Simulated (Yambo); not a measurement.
Here is a Yambo 5.3.0 calculation.

The input bse5.in:

```
optics
bse
bss
rim_cut
em1s
RandQpts= 1000000
RandGvec= 50 RL
Chimod= "HARTREE"
% BndsRnXs
 1 | 40 |
%
NGsBlkXs= 3 Ry
% LongDrXs
 1 | 0 | 0 |
%
BSKmod= "SEX"
BSEmod= "retarded"
BSSmod= "h"
% BSEQptR
 1 | 1 |
%
% BSEBands
 12 | 19 |
%
BSENGexx= 20 Ry
BSENGBlk= 3 Ry
% BEnRange
 0 | 20 | eV
%
% BDmRange
 0.1 | 0.1 | eV
%
BEnSteps= 200
% BLongDir
 1 | 0 | 0 |
%
BSEprop= "abs"
BSHayTrs= -0.02
```

scf.in

```
&CONTROL
  calculation = 'scf'
  prefix = 'pwscf'
  outdir = './tmp'
  pseudo_dir = './pseudo'
/
&SYSTEM
  ibrav = 0
  nat = 3
  ntyp = 2
  ecutwfc = 82
  nbnd = 22
  occupations = 'smearing'
  smearing = 'fd'
  degauss = 0.00367493
  force_symmorphic = .true.
/
&ELECTRONS
  conv_thr = 6d-10
  electron_maxstep = 120
  mixing_beta = 0.5
/
ATOMIC_SPECIES
Ta   180.9479 Ta.upf
C     12.0110 C.upf
CELL_PARAMETERS angstrom
   3.1059000000    0.0000000000    0.0000000000
  -1.5529500000    2.6897883016    0.0000000000
   0.0000000000    0.0000000000    4.9464000000
ATOMIC_POSITIONS crystal
Ta     0.6666666667    0.3333333333    0.7479900000
Ta     0.3333333333    0.6666666667    0.2520100000
C      0.0000000000    0.0000000000    0.0000000000
K_POINTS automatic
12 12 6 0 0 0
```

nscf.in

```
&CONTROL
  calculation = 'nscf'
  prefix = 'pwscf'
  outdir = './tmp'
  pseudo_dir = './pseudo'
/
&SYSTEM
  ibrav = 0
  nat = 3
  ntyp = 2
  ecutwfc = 82
  nbnd = 45
  occupations = 'smearing'
  smearing = 'fd'
  degauss = 0.00367493
  force_symmorphic = .true.
/
&ELECTRONS
  conv_thr = 1d-08
  diago_full_acc = .true.
  diago_thr_init = 1d-06
/
ATOMIC_SPECIES
Ta   180.9479 Ta.upf
C     12.0110 C.upf
CELL_PARAMETERS angstrom
   3.1059000000    0.0000000000    0.0000000000
  -1.5529500000    2.6897883016    0.0000000000
   0.0000000000    0.0000000000    4.9464000000
ATOMIC_POSITIONS crystal
Ta     0.6666666667    0.3333333333    0.7479900000
Ta     0.3333333333    0.6666666667    0.2520100000
C      0.0000000000    0.0000000000    0.0000000000
K_POINTS automatic
9 9 6 0 0 0
```

Potentials or basis: PseudoDojo 0.4.1 SR PBEsol standard.

The run is started by

```console
$ OMP_NUM_THREADS=1 pw.x -in scf.in > scf.out
$ OMP_NUM_THREADS=1 pw.x -in nscf.in > nscf.out
$ cd tmp/pwscf.save; p2y; mv SAVE ../..; cd ../..
$ OMP_NUM_THREADS=1 yambo
$ mkdir -p bse5; ln -s $PWD/bse4/ndb.RIM bse5/
$ OMP_NUM_THREADS=1 yambo -F bse5.in -J bse5 -C bse5_out
```

Question: Predict the band gap on the k mesh, mean-field level.

Answer: None (metal or under the smearing width).

Dielectric function (along the field direction of the input):
```
energy (eV)  real part  imaginary part
       0.30      30.13           47.69
       0.80      26.78           50.80
       1.31       2.24           34.48
       1.81       5.87           19.33
       2.31       4.78           19.85
       2.81       0.43           16.35
       3.32       0.13           14.66
       3.82      -3.06           15.30
       4.32      -3.76           11.65
       4.82      -4.03           11.43
       5.33      -7.19            8.38
       5.83      -5.84            6.68
       6.33      -5.67            4.22
       6.83      -5.68            2.02
       7.34      -4.24            1.04
       7.84      -3.25            0.95
       8.34      -2.57            0.80
       8.84      -2.49            0.33
       9.35      -1.97            0.14
       9.85      -1.49            0.08
      10.35      -1.17            0.06
      10.85      -0.91            0.04
      11.36      -0.71            0.04
      11.86      -0.54            0.03
      12.36      -0.40            0.03
      12.86      -0.27            0.02
      13.37      -0.17            0.02
      13.87      -0.07            0.02
      14.37       0.01            0.02
      14.87       0.08            0.01
      15.38       0.15            0.01
      15.88       0.20            0.01
      16.38       0.26            0.01
      16.88       0.30            0.01
      17.39       0.35            0.01
      17.89       0.38            0.01
      18.39       0.42            0.01
      18.89       0.45            0.01
      19.40       0.48            0.01
      20.00       0.51            0.01
```

Caveat: the intraband (Drude) term of the metal is left out; the ground state has no gap, which makes the many-body step unreliable; the transitions start from uncorrected Kohn-Sham levels, so peaks lie too low; exciton energies and binding change strongly with the k mesh and aren't converged on this one; spectra need much finer meshes, so this one isn't converged. Spin-orbit coupling is left out, which matters for the levels of Ta.

The Yambo run behind this (3 atoms in its input) took 1.7 h on one thread of Intel Xeon at 2.5 GHz (Skylake/Cascade Lake). The host was shared, so the time is rough. The ground-state run before it isn't counted.
